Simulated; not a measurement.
# Hf3Br: from a guess to a relaxed structure, part 2 of 3

Where does this trial cell of Hf3Br go when cell and atoms are let free?

DFT PBE, scalar-relativistic, plane waves, PAW. Earlier steps stand in the parts before.

## (3) Coarse relaxation

File input.yaml:

```yaml
crystal:
  lattice:
    - [-2.68026995, 2.68026995, 3.14483225]
    - [2.68026995, -2.68026995, 3.14483225]
    - [2.68026995, 2.68026995, -3.14483225]
  atoms:
    - { symbol: Hf, position: [0.5, 0.0, 0.5] }
    - { symbol: Hf, position: [0.0, 0.5, 0.5] }
    - { symbol: Hf, position: [0.0, 0.0, 0.0] }
    - { symbol: Br, position: [0.5, 0.5, 0.0] }
basis:
  ecutwfc: 420
kpoints:
  mp_grid: { grid: [4, 4, 4] }
hamiltonian:
  xc: pbe
scf:
  occupations: { method: gaussian, width: 0.1 }
  lower_state_search: "off"
output:
  forces: true
  stress: true
  eigenvalues: true
relax:
  adjacent_minimum: "off"
  f_tol: 0.04
  max_steps: 70
  cell: { stress_tol: 0.4 }
```

On the command line:

```bash
$ dft run input.yaml --threads 1 --pin off --max-ram 2560MiB --backend cpu --events-out ev --progress --plain --runs-dir out
```

The log of the run:

```text
Warning: RAYON_NUM_THREADS=1 ignored (pool sized by the plan → 1); use --threads N
Engine: dft, x86_64-unknown-linux-gnu
Pseudopotentials: kind: paw
Pseudopotential: Hf, paw, valence charge 26, recommended cutoff 420 eV (normal), Hf.paw
Pseudopotential: Br, paw, valence charge 7, recommended cutoff 420 eV (normal), Br.paw
Functional definition: PBE
  parameter kappa = 0.804
  parameter beta = 0.06672455060314922
  exchange = pbe_x(kappa = kappa, mu = beta*pi^2/3)
  correlation = pbe_c(beta = beta)
Crystal: 4 atoms, lattice volume = 90.368 Å³
Basis set: ecut = 420 eV, 1755 PW (Γ), exchange–correlation on 72×72×72 points (8 copies of the dense FFT grid, shifted against one another)
Bands: 51, of which v1, the nominal top of the filled ones, is band 43 counted from 1 (42 counted from 0)
Symmetry: 16 space group operations
Space group: I4/mmm (ITA 139), of the structure as read, at distance tolerance 4.5e-5 Å
k-points: 13 of 64
Non-local potential: Hf, projectors of the file, l = 0: 3, l = 1: 2, l = 2: 2, l = 3: 3
Non-local potential: Br, projectors of the file, l = 0: 2, l = 1: 2, l = 2: 2
PAW form: soft (Blöchl's): semilocal exchange-correlation on the pseudo side does not see the compensation charge
PAW one-centre angular grid: Hf, 590 points (default); XC on 64 Gauss nodes
PAW one-centre angular grid: Br, 110 points (default); XC on 64 Gauss nodes
Initial density: superposition of atomic densities (neutral atoms: chi_scale 0, normalization atom), corrected by the library's trained network
Initial wavefunctions: pseudopotential atomic-orbital guess
Functional: x = pbe(κ = 0.804, μ = 0.2195149727645171), c = pbe(β = 0.06672455060314922)
SCF iter   1: F=—  HF=-49944.032910 eV  |F-HF|=—  |Δ(HF+E_count)|=         —  Δρ=7.15e-3  dr2=4.94e-2  ethr=1.77e-3  ⟨swp⟩=5.8  Hψ=2128  notcnv=0
preconditioner: auto → Resta (q_TF=auto, 2.701 Å⁻¹)  ε∞=5.4  [insulator: Δε(μ)=0.112 eV  Ē_g=16.600 eV  σ=0.100 eV  W_gap=0.51  n_scr=26 (ndim 8)  ℏωp=34.7 eV  f_vac=0.000  D(μ)=2.67/eV (n_scr^D=14)  ε∞_Penn≈5.4]
SCF iter   2: F=—  HF=-49944.022344 eV  |F-HF|=—  |Δ(HF+E_count)|=   1.06e-2  Δρ=3.84e-3  dr2=1.43e-2  ethr=5.81e-5  ⟨swp⟩=2.0  Hψ=1017  notcnv=0
preconditioner: auto → Kerker (q_TF=auto, 2.701 Å⁻¹)  [metal: Δε(μ)=0.093 eV  Ē_g=16.611 eV  σ=0.100 eV  W_gap=0.44  n_scr=26 (ndim 8)  ℏωp=34.7 eV  f_vac=0.000  D(μ)=2.99/eV (n_scr^D=18)]
SCF iter   3: F=—  HF=-49944.018704 eV  |F-HF|=—  |Δ(HF+E_count)|=   3.64e-3  Δρ=6.98e-4  dr2=5.86e-4  ethr=1.68e-5  ⟨swp⟩=2.2  Hψ=1068  notcnv=0
SCF iter   4: F=—  HF=-49944.018165 eV  |F-HF|=—  |Δ(HF+E_count)|=   5.39e-4  Δρ=4.41e-4  dr2=2.05e-4  ethr=6.89e-7  ⟨swp⟩=2.5  Hψ=1213  notcnv=0
SCF iter   5: F=—  HF=-49944.018165 eV  |F-HF|=—  |Δ(HF+E_count)|=   2.64e-7  Δρ=1.18e-4  dr2=1.84e-5  ethr=2.41e-7  ⟨swp⟩=2.0  Hψ=1162  notcnv=0
SCF iter   6: F=—  HF=-49944.018172 eV  |F-HF|=—  |Δ(HF+E_count)|=   6.92e-6  Δρ=5.93e-5  dr2=4.66e-6  ethr=2.17e-8  ⟨swp⟩=3.0  Hψ=1273  notcnv=0
SCF iter   7: F=—  HF=-49944.018165 eV  |F-HF|=—  |Δ(HF+E_count)|=   7.42e-6  Δρ=3.60e-5  dr2=1.72e-6  ethr=5.48e-9  ⟨swp⟩=3.0  Hψ=1299  notcnv=0
SCF iter   8: F=—  HF=-49944.018165 eV  |F-HF|=—  |Δ(HF+E_count)|=   1.62e-7  Δρ=8.87e-6  dr2=1.06e-7  ethr=2.03e-9  ⟨swp⟩=2.0  Hψ=1183  notcnv=0
SCF iter   9: F=-49944.018165 eV  HF=-49944.018165 eV  |F-HF|=8.19e-9  |Δ(HF+E_count)|=   1.54e-8  Δρ=2.92e-6  dr2=7.92e-9  ethr=1.18e-10  ⟨swp⟩=10.8  Hψ=3303  notcnv=0
SCF 1 converged in 9 iterations: F = -49944.018165 eV  dr2 = 7.92e-9
relax step   1: F+E_penalty+E_count = -49944.01816474 eV  Δ(F+E_penalty+E_count) = +0.000e0 eV  max|allowed force component| = 5.367e-29 eV/Å  Δτ_max = 0.0000 Å  P = +6.900 GPa  Ω = 90.368 Å³  (9 SCF iters, dr2 threshold 1.00e-7 eV, accepted)
Crystal: 4 atoms, lattice volume = 95.504 Å³
Basis set: ecut = 420 eV, 1899 PW (Γ), exchange–correlation on 72×72×72 points (8 copies of the dense FFT grid, shifted against one another)
Initial density: handed on by an earlier stage of this run
Initial wavefunctions: those handed on with the density
iter 1 solved again at ethr=4.65e-4 eV; its pass at ethr=3.10e-3 eV (dr2=3.95e-1 eV) is discarded
SCF iter   1: F=—  HF=-49944.617961 eV  |F-HF|=—  |Δ(HF+E_count)|=         —  Δρ=1.31e-2  dr2=4.00e-1  ethr=4.65e-4  ⟨swp⟩=1.2  Hψ=3732  notcnv=0
preconditioner: auto → Kerker (q_TF=auto, 2.676 Å⁻¹)  [metal: Δε(μ)=0.062 eV  Ē_g=16.544 eV  σ=0.100 eV  W_gap=0.32  n_scr=26 (ndim 8)  ℏωp=33.8 eV  f_vac=0.000  D(μ)=2.19/eV (n_scr^D=12)]
SCF iter   2: F=—  HF=-49944.547714 eV  |F-HF|=—  |Δ(HF+E_count)|=   7.02e-2  Δρ=7.52e-3  dr2=1.29e-1  ethr=4.65e-4  ⟨swp⟩=2.0  Hψ=711  notcnv=0
preconditioner: auto → Resta (q_TF=auto, 2.676 Å⁻¹)  ε∞=5.2  [insulator: Δε(μ)=0.206 eV  Ē_g=16.534 eV  σ=0.100 eV  W_gap=0.72  n_scr=26 (ndim 8)  ℏωp=33.8 eV  f_vac=0.000  D(μ)=2.51/eV (n_scr^D=14)  ε∞_Penn≈5.2]
SCF iter   3: F=—  HF=-49944.514984 eV  |F-HF|=—  |Δ(HF+E_count)|=   3.27e-2  Δρ=1.82e-3  dr2=4.18e-3  ethr=1.51e-4  ⟨swp⟩=2.1  Hψ=983  notcnv=0  defer=1
SCF iter   4: F=—  HF=-49944.512565 eV  |F-HF|=—  |Δ(HF+E_count)|=   2.42e-3  Δρ=1.30e-3  dr2=2.68e-3  ethr=4.92e-6  ⟨swp⟩=3.0  Hψ=1394  notcnv=0  defer=1
SCF iter   5: F=—  HF=-49944.511749 eV  |F-HF|=—  |Δ(HF+E_count)|=   8.16e-4  Δρ=3.83e-4  dr2=2.60e-4  ethr=3.15e-6  ⟨swp⟩=2.8  Hψ=1183  notcnv=0  defer=1
SCF iter   6: F=—  HF=-49944.511683 eV  |F-HF|=—  |Δ(HF+E_count)|=   6.69e-5  Δρ=1.25e-4  dr2=2.69e-5  ethr=3.06e-7  ⟨swp⟩=2.0  Hψ=940  notcnv=0  defer=1
SCF iter   7: F=—  HF=-49944.511677 eV  |F-HF|=—  |Δ(HF+E_count)|=   5.71e-6  Δρ=5.56e-5  dr2=2.24e-6  ethr=3.16e-8  ⟨swp⟩=2.2  Hψ=1263  notcnv=0  defer=1
SCF iter   8: F=-49944.511672 eV  HF=-49944.511672 eV  |F-HF|=9.15e-8  |Δ(HF+E_count)|=   4.92e-6  Δρ=1.85e-5  dr2=2.53e-7  ethr=4.71e-10  ⟨swp⟩=11.2  Hψ=3913  notcnv=0
SCF 2 converged in 8 iterations: F = -49944.511672 eV  dr2 = 2.53e-7
relax step   2: F+E_penalty+E_count = -49944.51167187 eV  Δ(F+E_penalty+E_count) = -4.935e-1 eV  max|allowed force component| = 5.734e-29 eV/Å  Δτ_max = 0.0000 Å  P = -0.277 GPa  Ω = 95.504 Å³  energy of the carried Pulay correction = -1.444e-3 eV  (8 SCF iters, dr2 threshold 4.00e-7 eV, accepted)
Crystal: 4 atoms, lattice volume = 93.213 Å³
Basis set: ecut = 420 eV, 1841 PW (Γ), exchange–correlation on 72×72×72 points (8 copies of the dense FFT grid, shifted against one another)
iter 1 solved again at ethr=9.31e-5 eV; its pass at ethr=3.10e-3 eV (dr2=7.92e-2 eV) is discarded
SCF iter   1: F=—  HF=-49944.596541 eV  |F-HF|=—  |Δ(HF+E_count)|=         —  Δρ=6.41e-3  dr2=8.29e-2  ethr=9.31e-5  ⟨swp⟩=1.8  Hψ=3777  notcnv=0
preconditioner: auto → Kerker (q_TF=auto, 2.687 Å⁻¹)  [metal: Δε(μ)=0.034 eV  Ē_g=16.589 eV  σ=0.100 eV  W_gap=0.19  n_scr=26 (ndim 8)  ℏωp=34.2 eV  f_vac=0.000  D(μ)=4.27/eV (n_scr^D=42)]
SCF iter   2: F=—  HF=-49944.582977 eV  |F-HF|=—  |Δ(HF+E_count)|=   1.36e-2  Δρ=3.24e-3  dr2=1.84e-2  ethr=9.31e-5  ⟨swp⟩=2.0  Hψ=703  notcnv=0
SCF iter   3: F=—  HF=-49944.579387 eV  |F-HF|=—  |Δ(HF+E_count)|=   3.59e-3  Δρ=7.80e-4  dr2=8.11e-4  ethr=2.16e-5  ⟨swp⟩=2.0  Hψ=1021  notcnv=0
SCF iter   4: F=—  HF=-49944.578999 eV  |F-HF|=—  |Δ(HF+E_count)|=   3.88e-4  Δρ=5.76e-4  dr2=4.71e-4  ethr=9.54e-7  ⟨swp⟩=2.0  Hψ=1224  notcnv=0
SCF iter   5: F=—  HF=-49944.578904 eV  |F-HF|=—  |Δ(HF+E_count)|=   9.56e-5  Δρ=1.90e-4  dr2=6.99e-5  ethr=5.55e-7  ⟨swp⟩=2.3  Hψ=1118  notcnv=0
SCF iter   6: F=—  HF=-49944.578891 eV  |F-HF|=—  |Δ(HF+E_count)|=   1.26e-5  Δρ=7.26e-5  dr2=8.47e-6  ethr=8.22e-8  ⟨swp⟩=2.0  Hψ=1186  notcnv=0
SCF iter   7: F=—  HF=-49944.578890 eV  |F-HF|=—  |Δ(HF+E_count)|=   1.33e-6  Δρ=2.32e-5  dr2=6.50e-7  ethr=9.97e-9  ⟨swp⟩=2.1  Hψ=1204  notcnv=0
SCF iter   8: F=-49944.578889 eV  HF=-49944.578889 eV  |F-HF|=1.12e-7  |Δ(HF+E_count)|=   6.67e-7  Δρ=1.17e-5  dr2=1.43e-7  ethr=4.71e-10  ⟨swp⟩=8.5  Hψ=3583  notcnv=0
SCF 3 converged in 8 iterations: F = -49944.578889 eV  dr2 = 1.43e-7
relax step   3: F+E_penalty+E_count = -49944.57888891 eV  Δ(F+E_penalty+E_count) = -6.722e-2 eV  max|allowed force component| = 5.621e-29 eV/Å  Δτ_max = 0.0000 Å  P = +0.770 GPa  Ω = 93.213 Å³  energy of the carried Pulay correction = -1.057e-3 eV  (8 SCF iters, dr2 threshold 4.00e-7 eV, accepted)
Crystal: 4 atoms, lattice volume = 93.895 Å³
Basis set: ecut = 420 eV, 1865 PW (Γ), exchange–correlation on 72×72×72 points (8 copies of the dense FFT grid, shifted against one another)
iter 1 solved again at ethr=2.01e-6 eV; its pass at ethr=3.10e-3 eV (dr2=1.71e-3 eV) is discarded
SCF iter   1: F=—  HF=-49944.581855 eV  |F-HF|=—  |Δ(HF+E_count)|=         —  Δρ=8.04e-4  dr2=1.60e-3  ethr=2.01e-6  ⟨swp⟩=3.0  Hψ=3240  notcnv=0
preconditioner: auto → Kerker (q_TF=auto, 2.683 Å⁻¹)  [metal: Δε(μ)=0.073 eV  Ē_g=16.581 eV  σ=0.100 eV  W_gap=0.40  n_scr=26 (ndim 8)  ℏωp=34.1 eV  f_vac=0.000  D(μ)=4.97/eV (n_scr^D=42)]
SCF iter   2: F=—  HF=-49944.581567 eV  |F-HF|=—  |Δ(HF+E_count)|=   2.87e-4  Δρ=4.89e-4  dr2=6.55e-4  ethr=1.89e-6  ⟨swp⟩=1.8  Hψ=743  notcnv=0
SCF iter   3: F=—  HF=-49944.581398 eV  |F-HF|=—  |Δ(HF+E_count)|=   1.70e-4  Δρ=1.55e-4  dr2=3.49e-5  ethr=7.71e-7  ⟨swp⟩=2.0  Hψ=992  notcnv=0
SCF iter   4: F=—  HF=-49944.581377 eV  |F-HF|=—  |Δ(HF+E_count)|=   2.07e-5  Δρ=1.18e-4  dr2=1.82e-5  ethr=4.11e-8  ⟨swp⟩=3.0  Hψ=1374  notcnv=0
SCF iter   5: F=—  HF=-49944.581373 eV  |F-HF|=—  |Δ(HF+E_count)|=   4.40e-6  Δρ=4.43e-5  dr2=3.37e-6  ethr=2.14e-8  ⟨swp⟩=2.0  Hψ=1170  notcnv=0
SCF iter   6: F=—  HF=-49944.581372 eV  |F-HF|=—  |Δ(HF+E_count)|=   5.20e-7  Δρ=1.60e-5  dr2=4.32e-7  ethr=3.96e-9  ⟨swp⟩=2.0  Hψ=1100  notcnv=0
SCF iter   7: F=-49944.581372 eV  HF=-49944.581372 eV  |F-HF|=2.77e-8  |Δ(HF+E_count)|=   2.64e-7  Δρ=9.18e-6  dr2=6.64e-8  ethr=4.71e-10  ⟨swp⟩=7.5  Hψ=3401  notcnv=0
SCF 4 converged in 7 iterations: F = -49944.581372 eV  dr2 = 6.64e-8
relax step   4: F+E_penalty+E_count = -49944.58137195 eV  Δ(F+E_penalty+E_count) = -2.483e-3 eV  max|allowed force component| = 2.771e-28 eV/Å  Δτ_max = 0.0000 Å  P = +0.238 GPa  Ω = 93.895 Å³  energy of the carried Pulay correction = -1.226e-3 eV  (7 SCF iters, dr2 threshold 4.00e-7 eV, accepted)
Initial wavefunctions: pseudopotential atomic-orbital guess (no wavefunctions were taken with the density)
iter 1 solved again at ethr=1.75e-8 eV; its pass at ethr=3.10e-3 eV (dr2=1.49e-5 eV) is discarded
SCF iter   1: F=—  HF=-49944.582523 eV  |F-HF|=—  |Δ(HF+E_count)|=         —  Δρ=1.29e-4  dr2=2.52e-6  ethr=1.75e-8  ⟨swp⟩=5.1  Hψ=4338  notcnv=0
preconditioner: auto → Kerker (q_TF=auto, 2.683 Å⁻¹)  [metal: Δε(μ)=0.076 eV  Ē_g=16.582 eV  σ=0.100 eV  W_gap=0.41  n_scr=26 (ndim 8)  ℏωp=34.1 eV  f_vac=0.000  D(μ)=4.95/eV (n_scr^D=42)]
SCF iter   2: F=—  HF=-49944.582516 eV  |F-HF|=—  |Δ(HF+E_count)|=   6.65e-6  Δρ=7.38e-5  dr2=1.11e-6  ethr=2.97e-9  ⟨swp⟩=2.1  Hψ=1092  notcnv=0
SCF iter   3: F=—  HF=-49944.582517 eV  |F-HF|=—  |Δ(HF+E_count)|=   7.75e-7  Δρ=1.87e-5  dr2=1.04e-7  ethr=1.30e-9  ⟨swp⟩=2.2  Hψ=1189  notcnv=0
SCF iter   4: F=—  HF=-49944.582517 eV  |F-HF|=—  |Δ(HF+E_count)|=   7.03e-8  Δρ=3.20e-6  dr2=1.17e-8  ethr=1.22e-10  ⟨swp⟩=2.1  Hψ=1173  notcnv=0
SCF iter   5: F=—  HF=-49944.582517 eV  |F-HF|=—  |Δ(HF+E_count)|=   5.73e-9  Δρ=1.44e-6  dr2=2.46e-9  ethr=3.01e-12  ⟨swp⟩=6.4  Hψ=3133  notcnv=0
SCF iter   6: F=-49944.582517 eV  HF=-49944.582517 eV  |F-HF|=5.53e-10  |Δ(HF+E_count)|=   1.05e-9  Δρ=9.45e-7  dr2=6.54e-10  ethr=2.90e-12  ⟨swp⟩=5.0  Hψ=2514  notcnv=0
SCF 5 converged in 6 iterations: F = -49944.582517 eV  dr2 = 6.54e-10
relax step   5: F+E_penalty+E_count = -49944.58251693 eV  Δ(F+E_penalty+E_count) = -1.145e-3 eV  max|allowed force component| = 2.834e-28 eV/Å  Δτ_max = 0.0000 Å  P = +0.234 GPa  Ω = 93.895 Å³  stress off target by 3.64e-1 GPa  SCF on the basis re-selected at this cell (its energy is not comparable with the rows above)  (6 SCF iters)
basis re-selected at this cell: Δ(F+E_penalty+E_count) = -1.145e-3 eV, ΔP = -0.004 GPa vs the last step (what re-selecting the basis moved, of the pressure what is left beyond the Pulay correction that the steps carried, after the strain that the cell walked since its last selection, with what the two solves' SCF thresholds leave and, on support functions, any second-order correction that the steps lacked; it is no measure of the basis error at this ecutwfc). This SCF's stress stands 3.64e-1 GPa from its target on what of the cell is left free (relax.cell.stress_tol is 4.00e-1 GPa) and its largest allowed force component is 2.83e-28 eV/Å (relax.f_tol is 4.00e-2 eV/Å): within both
SCF converged after 6 iterations
Free energy (F): -49944.582517 eV
Harris-Foulkes:  -49944.582517 eV  (|F-HF|=5.53e-10)
Internal energy: -49944.557740 eV  (E = F + TS)
E sigma→0 (E₀):  -49944.570128 eV
Entropy (-TS):   -0.024777 eV (-6.194 meV/atom)
Fermi energy:    16.398649 eV
--- Per-component energies (eV) ---
  E_band       = -131.205171
  E_kinetic    = 1412.337968
  E_local      = -17978.870161  (includes V_loc(G=0)·N_el)
  E_nonlocal   = -3663.106334
  E_hartree    = 8372.076674
  E_xc         = -1164.675363
  E_vxc        = -902.442021  (∫ρ·V_xc dr)
  E_paw        = -23029.082563  (= ΣΔE_a)
  E_vpaw       = 4256.724260  (= ΣTr[D̂ρ^β])
  E_aug_tail   = -0.000004  (compensation charges beyond the density's cutoff)
  E_ewald      = -13893.237956
  E_smearing   = -0.024777  (= −TS)
  E_closure    = -0.000000  (closes the sum)
  Σ components = -49944.582517   (vs F -49944.582517, Δ=0.00e0)
--- Forces (eV/Å), atoms counted from 1 ---
  atom   1  Hf    -0.00000000     0.00000000    -0.00000000
  atom   2  Hf     0.00000000    -0.00000000    -0.00000000
  atom   3  Hf    -0.00000000     0.00000000     0.00000000
  atom   4  Br     0.00000000    -0.00000000     0.00000000
  max |Σ_I F_I| component: 3.81e-28 eV/Å
--- Stress (GPa, compression-positive) ---
        0.364121       0.000000      -0.000000
        0.000000       0.364121       0.000000
       -0.000000      -0.000000      -0.025515
  P = ⅓ Tr σ = 0.2342 GPa (2.342 kbar)
--- Band table (eV; the first three rows and the last of 13) ---
  k-point 0: bands = ["-45.7705", "-45.6861", "-45.6138", "-14.8138", "-14.8138", "-14.7499", "-14.6514", "-14.6514", "-14.5448", "-13.8306", "-13.7367", "-13.7367", "-1.4181", "4.2248", "4.2248", "4.2356", "4.2446", "4.2446", "4.2510", "4.2799", "4.2799", "4.2864", "4.2986", "4.3070", "4.3133", "4.3176", "4.3176", "4.3768", "4.3768", "4.3768", "4.3929", "4.3968", "4.4375", "4.4375", "10.7404", "10.7404", "10.7793", "11.1942", "13.5801", "13.6335", "13.6335", "14.8424", "14.8966", "17.6485", "17.7117", "18.4888", "19.8419", "19.8631", "19.8631", "20.8157", "20.9392"]
  k-point 1: bands = ["-45.7601", "-45.6864", "-45.6241", "-14.7521", "-14.6806", "-14.6657", "-14.6596", "-14.6373", "-14.5425", "-13.9084", "-13.8996", "-13.8332", "-1.3051", "4.2290", "4.2304", "4.2349", "4.2462", "4.2490", "4.2534", "4.2812", "4.2847", "4.2848", "4.3002", "4.3107", "4.3216", "4.3235", "4.3237", "4.3696", "4.3704", "4.3752", "4.3867", "4.3878", "4.4245", "4.4247", "9.5794", "10.2108", "10.4681", "12.5117", "14.2183", "14.5971", "14.5979", "15.1686", "15.4882", "17.5699", "18.3135", "18.5413", "18.6994", "19.1010", "19.2299", "19.5308", "20.5436"]
  k-point 2: bands = ["-45.7479", "-45.6868", "-45.6363", "-14.7543", "-14.6897", "-14.6327", "-14.5402", "-14.3377", "-14.3063", "-14.2674", "-14.2641", "-13.8358", "-1.1896", "4.2330", "4.2342", "4.2367", "4.2480", "4.2532", "4.2557", "4.2831", "4.2841", "4.2916", "4.3020", "4.3150", "4.3323", "4.3336", "4.3336", "4.3588", "4.3607", "4.3729", "4.3736", "4.3822", "4.4108", "4.4113", "9.0125", "9.7738", "10.2388", "13.9601", "14.4905", "15.4379", "16.0516", "16.4851", "16.5112", "16.5846", "17.1846", "17.6611", "17.7397", "17.9033", "18.5960", "19.2623", "20.5804"]
  k-point 12: bands = ["-45.7471", "-45.7206", "-45.6025", "-14.8678", "-14.8678", "-14.8026", "-14.6026", "-14.6026", "-14.4956", "-13.8340", "-13.7380", "-13.7380", "-1.3410", "4.2241", "4.2241", "4.2312", "4.2410", "4.2410", "4.2531", "4.2766", "4.2786", "4.2786", "4.2934", "4.3033", "4.3271", "4.3271", "4.3486", "4.3571", "4.3714", "4.3714", "4.3764", "4.4155", "4.4410", "4.4410", "10.2796", "10.2796", "10.2854", "13.1392", "13.2635", "15.1116", "15.3121", "15.3121", "15.4836", "17.5592", "17.6019", "18.1911", "18.8803", "18.9928", "18.9928", "19.0600", "19.0600"]
--- Relaxed structure (4 steps of the walk, 4 accepted, 1 SCFs on fresh bases) ---
  F+E_penalty+E_count = -49944.58251693 eV   max|allowed force component| = 2.834e-28 eV/Å   (the final SCF, on the basis selected at the relaxed cell)
  cell:  # Å, volume = 93.8953 Å³
    - [-2.8459892103870645, 2.8459892103870645, 2.8981281745977148]
    - [2.8459892103870645, -2.8459892103870645, 2.8981281745977148]
    - [2.8459892103870645, 2.8459892103870645, -2.8981281745977148]
  atoms:
    - { symbol: Hf, position: [0.49999999999999994, 6.5332341419028e-35, 0.49999999999999994] }
    - { symbol: Hf, position: [6.363794062032387e-35, 0.49999999999999994, 0.49999999999999994] }
    - { symbol: Hf, position: [7.34717100792045e-35, 5.434992210562679e-35, 5.5786500693556994e-36] }
    - { symbol: Br, position: [0.5, 0.5, -2.79030165155598e-36] }
```

Run time: 15 s. Hardware: 1 thread of Intel Xeon Platinum 8488C (Sapphire Rapids), shared host; peak memory 0.43 GiB.

The steps of the relaxation:

```
step  energy from step 1 (eV/cell)  largest force component (eV/Å)  pressure (GPa)  volume (Å³)
   1                        0.0000                          0.0000            6.90        90.37
   2                       -0.4935                          0.0000           -0.28        95.50
   3                       -0.5607                          0.0000            0.77        93.21
   4                       -0.5632                          0.0000            0.24        93.90
   5                       -0.5644                          0.0000            0.23        93.90
```

Step 1 is the start. Step 5 repeats the geometry before it on a plane-wave basis chosen anew for that cell, so its energy need not be comparable with the rows above.

Lengths and angles in the start's conventional setting:

|  | before | after | change |
| --- | --- | --- | --- |
| a (Å) | 5.361 | 5.692 | +6.2 % |
| b (Å) | 5.361 | 5.692 | +6.2 % |
| c (Å) | 6.290 | 5.796 | -7.8 % |
| volume (Å³/atom) | 22.59 | 23.47 | +3.9 % |
| shortest distance (Å) | 2.680 | 2.846 | +6.2 % |
| space group (0.01 Å) | I4/mmm | I4/mmm | same |

The run keeps the 16 symmetry operations of the start, so it could not have lowered the symmetry.

(Continued in part 3 of 3.)
